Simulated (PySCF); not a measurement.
# Gd(CH3)3: forces at shaken geometries

How stiff is Gd(CH3)3? Its atoms are displaced at random by several amounts. It is a constructed species; whether it can be made isn't addressed.

Program: PySCF 2.14.0. Level of theory: BP86, Gd lcecp-1-SVP with ECP53, C def2-SVP, H def2-SVP; scalar-relativistic core potentials, no spin–orbit coupling. These are calculated values, not measurements.

5 further runs of the same task are left out: 2 for a known fault of the program, 3 that didn't finish.

**1. Starting geometry**

13 atoms, charge 0, spin multiplicity 1.

Bond lengths: Gd1–C2 2.390 Å, Gd1–C6 2.390 Å, Gd1–C10 2.390 Å, C2–H3 1.116 Å, C2–H4 1.118 Å, C2–H5 1.116 Å, C6–H7 1.116 Å, C6–H8 1.118 Å, C6–H9 1.116 Å, C10–H11 1.116 Å, C10–H12 1.118 Å, C10–H13 1.116 Å. Angles: C2–Gd1–C6 104.3°, C2–Gd1–C10 104.3°, C6–Gd1–C10 104.3°, Gd1–C2–H3 110.2°, Gd1–C2–H4 114.4°, Gd1–C2–H5 111.9°, H3–C2–H4 106.3°, H3–C2–H5 106.7°, H4–C2–H5 106.9°, Gd1–C6–H7 110.2°, Gd1–C6–H8 114.4°, Gd1–C6–H9 111.9°, H7–C6–H8 106.3°, H7–C6–H9 106.7°, H8–C6–H9 106.9°, Gd1–C10–H11 110.2°, Gd1–C10–H12 114.4°, Gd1–C10–H13 111.9° and more.

As a file:

```xyz
13
charge 0, multiplicity 1
Gd    0.0000    0.0000    0.9299
C     2.1796   -0.0040   -0.0509
H     2.2002    0.6599   -0.9476
H     2.9912    0.3589    0.6262
H     2.4786   -1.0211   -0.3980
C    -1.0863    1.8896   -0.0509
H    -1.6716    1.5755   -0.9476
H    -1.8065    2.4110    0.6262
H    -0.3550    2.6571   -0.3980
C    -1.0933   -1.8856   -0.0509
H    -0.5286   -2.2354   -0.9476
H    -1.1848   -2.7699    0.6262
H    -2.1236   -1.6360   -0.3980
```

Formal oxidation states: Gd +3. Each metal's 7 4f electrons lie in its core potential, so multiplicities, spins and levels count the valence alone. An earlier session relaxed this geometry at BP86, Gd lcecp-1-SVP with ECP53, C def2-SVP, H def2-SVP (singlet, point group C3).

Its energy there is -155.564359 Eh.

**2. Atoms moved at random, σ = 0.06 Å**

File run.py (the lines that set the calculation):

```python
mol = gto.M(atom='''
Gd    -0.05761    -0.06598     0.95103
C      2.19054    -0.02506    -0.03543
H      2.26603     0.70055    -1.00489
H      2.94039     0.29393     0.68413
H      2.41109    -1.06774    -0.47748
C     -0.92596     1.83790    -0.08264
H     -1.74851     1.68658    -0.85686
H     -1.84829     2.49445     0.57761
H     -0.36426     2.73619    -0.36372
C     -1.12525    -1.86850    -0.06694
H     -0.47422    -2.24740    -0.98091
H     -1.15233    -2.84877     0.65397
H     -2.11161    -1.62615    -0.37886''',
    basis={'Gd': 'lcecp-1-SVP', 'C': 'def2-SVP', 'H': 'def2-SVP'},
    ecp={'Gd': 'lcecp-1-SVP'},
    charge=0, spin=0)
mf = dft.RKS(mol, xc='B88,P86')
mf.grids.atom_grid = (50, 194)  # f atoms: unpruned, at least (60, 302)
mf = mf.density_fit()  # fitting sets: Gd AutoAux, C def2-universal-JKFIT, H def2-universal-JKFIT
mf.conv_tol = 1e-08; mf.max_cycle = 55
mf.kernel(dm0)  # dm0: the density of the relaxed state
```

On the command line:

```bash
OMP_NUM_THREADS=2 python run.py
```

The log of the run:

```text
init E= -155.425828893958
  HOMO = -0.227747369094253  LUMO = -0.119780853226294  gap/eV = 2.93792
cycle= 1 E= -155.517266094518  delta_E= -0.0914  |g|= 0.131  |ddm|= 0.497
  HOMO = -0.174829492409537  LUMO = -0.0816150600009724  gap/eV = 2.53649
cycle= 2 E= -155.503912981042  delta_E= 0.0134  |g|= 0.251  |ddm|= 0.512
  HOMO = -0.181080919832301  LUMO = -0.0792350115147986  gap/eV = 2.77137
cycle= 3 E= -155.52303594124  delta_E= -0.0191  |g|= 0.0323  |ddm|= 0.341
  HOMO = -0.181260377740641  LUMO = -0.080750895468535  gap/eV = 2.73500
cycle= 4 E= -155.52338620513  delta_E= -0.00035  |g|= 0.00634  |ddm|= 0.053
  HOMO = -0.182109360570175  LUMO = -0.0812906761074181  gap/eV = 2.74342
cycle= 5 E= -155.523393594881  delta_E= -7.39e-06  |g|= 0.0043  |ddm|= 0.0134
  HOMO = -0.18201140724889  LUMO = -0.08130848736789  gap/eV = 2.74027
cycle= 6 E= -155.523399067319  delta_E= -5.47e-06  |g|= 0.000776  |ddm|= 0.00571
  HOMO = -0.181997477458092  LUMO = -0.0812756655070128  gap/eV = 2.74078
cycle= 7 E= -155.523399259908  delta_E= -1.93e-07  |g|= 0.0002  |ddm|= 0.00153
  HOMO = -0.181997590398435  LUMO = -0.0813002885125105  gap/eV = 2.74011
cycle= 8 E= -155.523399269498  delta_E= -9.59e-09  |g|= 0.000113  |ddm|= 0.000444
  HOMO = -0.182010686282977  LUMO = -0.0813011197215321  gap/eV = 2.74045
cycle= 9 E= -155.523399275615  delta_E= -6.12e-09  |g|= 3.14e-05  |ddm|= 0.000178
  HOMO = -0.18200114610419  LUMO = -0.0812997051607809  gap/eV = 2.74023
Extra cycle  E= -155.523399272582  delta_E= 3.03e-09  |g|= 6.05e-05  |ddm|= 0.000111
converged SCF energy = -155.523399272582
```

Run time: 7.4 s. Hardware: 2 threads of Arm Neoverse V1, shared host.

It gives: E = -155.523399 Eh (+1.115 eV from the relaxed state), HOMO -4.95 eV, LUMO -2.21 eV, Mulliken charge on Gd1 +0.88 e, largest force component 4.120 eV/Å. 

```
atom      Fx      Fy  Fz (eV/Å)
 Gd1   0.962   0.346      0.057
  C2  -1.102   0.031     -2.697
  H3  -0.198  -1.212      1.945
  H4   0.848   0.092      0.435
  H5   0.075   0.906      0.643
  C6  -4.120   1.947      1.270
  H7   0.984  -0.324     -0.325
  H8   2.233  -1.612     -0.570
  H9   0.627   0.201     -0.497
 C10   2.660  -2.960      0.514
 H11  -1.108   0.645      1.171
 H12  -0.148   1.807     -1.261
 H13  -1.712   0.133     -0.684
```

**3. Atoms moved at random, σ = 0.06 Å**

File run.py (the lines that set the calculation):

```python
mol = gto.M(atom='''
Gd     0.11126    -0.04567     1.03327
C      2.13184    -0.07768     0.02442
H      2.16847     0.74588    -0.89066
H      2.98171     0.29342     0.49661
H      2.39542    -0.98503    -0.48879
C     -1.01155     1.88994     0.00436
H     -1.61266     1.61275    -1.01090
H     -1.91683     2.37044     0.62399
H     -0.33248     2.74600    -0.34492
C     -1.08214    -1.89075    -0.09289
H     -0.48750    -2.35661    -0.97292
H     -1.20106    -2.78040     0.64334
H     -2.14448    -1.52229    -0.40592''',
    basis={'Gd': 'lcecp-1-SVP', 'C': 'def2-SVP', 'H': 'def2-SVP'},
    ecp={'Gd': 'lcecp-1-SVP'},
    charge=0, spin=0)
mf = dft.RKS(mol, xc='B88,P86')
mf.grids.atom_grid = (50, 194)  # f atoms: unpruned, at least (60, 302)
mf = mf.density_fit()  # fitting sets: Gd AutoAux, C def2-universal-JKFIT, H def2-universal-JKFIT
mf.conv_tol = 1e-08; mf.max_cycle = 55
mf.kernel(dm0)  # dm0: the density of the relaxed state
```

On the command line:

```bash
OMP_NUM_THREADS=2 python run.py
```

The log of the run:

```text
init E= -155.440157241273
  HOMO = -0.22740909675243  LUMO = -0.111910763916269  gap/eV = 3.14287
cycle= 1 E= -155.527017859575  delta_E= -0.0869  |g|= 0.127  |ddm|= 0.442
  HOMO = -0.16265814562273  LUMO = -0.0834899572849803  gap/eV = 2.15428
cycle= 2 E= -155.505308749746  delta_E= 0.0217  |g|= 0.291  |ddm|= 0.613
  HOMO = -0.180790345832825  LUMO = -0.0796237439573151  gap/eV = 2.75288
cycle= 3 E= -155.532920972215  delta_E= -0.0276  |g|= 0.0246  |ddm|= 0.413
  HOMO = -0.181693327774363  LUMO = -0.0813753356133624  gap/eV = 2.72979
cycle= 4 E= -155.533097391739  delta_E= -0.000176  |g|= 0.00705  |ddm|= 0.0439
  HOMO = -0.182041298962911  LUMO = -0.0816033079196092  gap/eV = 2.73306
cycle= 5 E= -155.533108932893  delta_E= -1.15e-05  |g|= 0.00346  |ddm|= 0.0115
  HOMO = -0.182057114122813  LUMO = -0.0816477507258337  gap/eV = 2.73228
cycle= 6 E= -155.533112217669  delta_E= -3.28e-06  |g|= 0.000735  |ddm|= 0.00492
  HOMO = -0.182136204207032  LUMO = -0.081703880871661  gap/eV = 2.73290
cycle= 7 E= -155.533112368753  delta_E= -1.51e-07  |g|= 0.000148  |ddm|= 0.00108
  HOMO = -0.182129172701744  LUMO = -0.081710338242706  gap/eV = 2.73254
cycle= 8 E= -155.533112373356  delta_E= -4.6e-09  |g|= 9.94e-05  |ddm|= 0.000292
  HOMO = -0.182161054667993  LUMO = -0.0817169259975241  gap/eV = 2.73322
Extra cycle  E= -155.533112360382  delta_E= 1.3e-08  |g|= 0.000228  |ddm|= 0.000398
converged SCF energy = -155.533112360382
```

Wall time 7 s (2 threads of Arm Neoverse V1, shared host).

Read off: E = -155.533112 Eh (+0.850 eV from the relaxed state), HOMO -4.96 eV, LUMO -2.22 eV, Mulliken charge on Gd1 +0.89 e, largest force component 3.257 eV/Å. 

```
atom      Fx      Fy  Fz (eV/Å)
 Gd1  -1.769   0.079     -0.312
  C2  -0.972   2.146     -3.257
  H3  -0.635  -1.548      1.533
  H4   2.408   0.624      1.785
  H5   0.329  -1.274     -0.506
  C6  -1.955   0.572     -1.097
  H7   1.209   0.190      1.724
  H8   1.595  -0.611     -0.739
  H9  -0.519  -0.556      0.474
 C10  -0.065  -0.540      0.143
 H11  -0.874   0.698      0.725
 H12  -0.104   0.866     -0.653
 H13   1.352  -0.646      0.180
```

**4. Atoms moved at random, σ = 0.1 Å**

File run.py (the lines that set the calculation):

```python
mol = gto.M(atom='''
Gd     0.14667     0.12719     0.87537
C      2.14446    -0.02023     0.20090
H      2.11251     0.67990    -0.91222
H      3.00911     0.20264     0.62263
H      2.39849    -0.88357    -0.35789
C     -1.15917     1.83437     0.09723
H     -1.58390     1.45125    -1.06632
H     -1.89116     2.38161     0.40833
H     -0.41474     2.67225    -0.45971
C     -1.07229    -2.05695    -0.11901
H     -0.51401    -2.23319    -0.81338
H     -1.07900    -2.62968     0.59669
H     -2.09697    -1.52557    -0.45363''',
    basis={'Gd': 'lcecp-1-SVP', 'C': 'def2-SVP', 'H': 'def2-SVP'},
    ecp={'Gd': 'lcecp-1-SVP'},
    charge=0, spin=0)
mf = dft.RKS(mol, xc='B88,P86')
mf.grids.atom_grid = (50, 194)  # f atoms: unpruned, at least (60, 302)
mf = mf.density_fit()  # fitting sets: Gd AutoAux, C def2-universal-JKFIT, H def2-universal-JKFIT
mf.conv_tol = 1e-08; mf.max_cycle = 55
mf.kernel(dm0)  # dm0: the density of the relaxed state
```

On the command line:

```bash
OMP_NUM_THREADS=2 python run.py
```

The log of the run:

```text
init E= -155.369480288394
  HOMO = -0.211140215791998  LUMO = -0.134439658532839  gap/eV = 2.08713
cycle= 1 E= -155.360207045522  delta_E= 0.00927  |g|= 0.262  |ddm|= 1.03
  HOMO = -0.13792009131488  LUMO = -0.0689055377108758  gap/eV = 1.87798
cycle= 2 E= -155.329706956055  delta_E= 0.0305  |g|= 0.419  |ddm|= 1.03
  HOMO = -0.145722942550385  LUMO = -0.0768689863040066  gap/eV = 1.87361
cycle= 3 E= -155.379926422159  delta_E= -0.0502  |g|= 0.0961  |ddm|= 0.626
  HOMO = -0.153298153431939  LUMO = -0.0796022272653829  gap/eV = 2.00537
cycle= 4 E= -155.382611948008  delta_E= -0.00269  |g|= 0.019  |ddm|= 0.136
  HOMO = -0.151209984400953  LUMO = -0.0806430724137197  gap/eV = 1.92022
cycle= 5 E= -155.382678461181  delta_E= -6.65e-05  |g|= 0.0133  |ddm|= 0.0513
  HOMO = -0.152412169045927  LUMO = -0.0805095298550835  gap/eV = 1.95657
cycle= 6 E= -155.382737759337  delta_E= -5.93e-05  |g|= 0.00335  |ddm|= 0.0238
  HOMO = -0.15222365840439  LUMO = -0.0806278024317209  gap/eV = 1.94822
cycle= 7 E= -155.382740498284  delta_E= -2.74e-06  |g|= 0.00155  |ddm|= 0.0062
  HOMO = -0.152320063367808  LUMO = -0.0806521567982283  gap/eV = 1.95018
cycle= 8 E= -155.382741292331  delta_E= -7.94e-07  |g|= 0.000185  |ddm|= 0.00198
  HOMO = -0.152339291745699  LUMO = -0.0806675349910559  gap/eV = 1.95029
cycle= 9 E= -155.382741262848  delta_E= 2.95e-08  |g|= 3.35e-05  |ddm|= 0.000334
  HOMO = -0.152340413390037  LUMO = -0.080671273376197  gap/eV = 1.95022
cycle= 10 E= -155.382741263197  delta_E= -3.49e-10  |g|= 9.08e-06  |ddm|= 6.4e-05
  HOMO = -0.152342429386287  LUMO = -0.0806745694966136  gap/eV = 1.95018
Extra cycle  E= -155.382741263198  delta_E= -1.02e-12  |g|= 9.54e-06  |ddm|= 3.26e-05
converged SCF energy = -155.382741263198
```

Run time: 7.9 s. Hardware: 2 threads of Arm Neoverse V1, shared host.

Read off: E = -155.382741 Eh (+4.942 eV from the relaxed state), HOMO -4.15 eV, LUMO -2.20 eV, Mulliken charge on Gd1 +0.81 e, largest force component 11.830 eV/Å. 

```
atom      Fx      Fy  Fz (eV/Å)
 Gd1  -4.018  -1.865      1.661
  C2  -1.387   1.676     -6.029
  H3   0.034  -0.998      2.783
  H4   4.957   1.771      2.503
  H5   0.079  -2.375     -0.716
  C6   5.736  -1.839     -7.348
  H7   0.766   0.396      2.788
  H8  -5.493   3.925      2.566
  H9  -1.225  -1.451      1.436
 C10  -7.571  11.830      0.462
 H11   6.844  -2.619     -9.067
 H12  -0.599  -7.018      8.225
 H13   1.878  -1.432      0.736
```

**5. The displacements side by side**

| σ (Å) | energy rise (eV) | harmonic estimate −½ F·u (eV) | largest force component (eV/Å) |
| --- | --- | --- | --- |
| 0.06 | 1.115 | 1.022 | 4.12 |
| 0.06 | 0.850 | 0.813 | 3.26 |
| 0.1 | 4.942 | 4.821 | 11.83 |

Every displacement raises the energy. For a harmonic well the rise equals −½ F·u; the two differ by at most 8 % here (a move with σ = 0.06 Å), from anharmonicity, the grid and the small forces left at the relaxed point. The bases are small and lack diffuse functions. Spin–orbit coupling is left out.
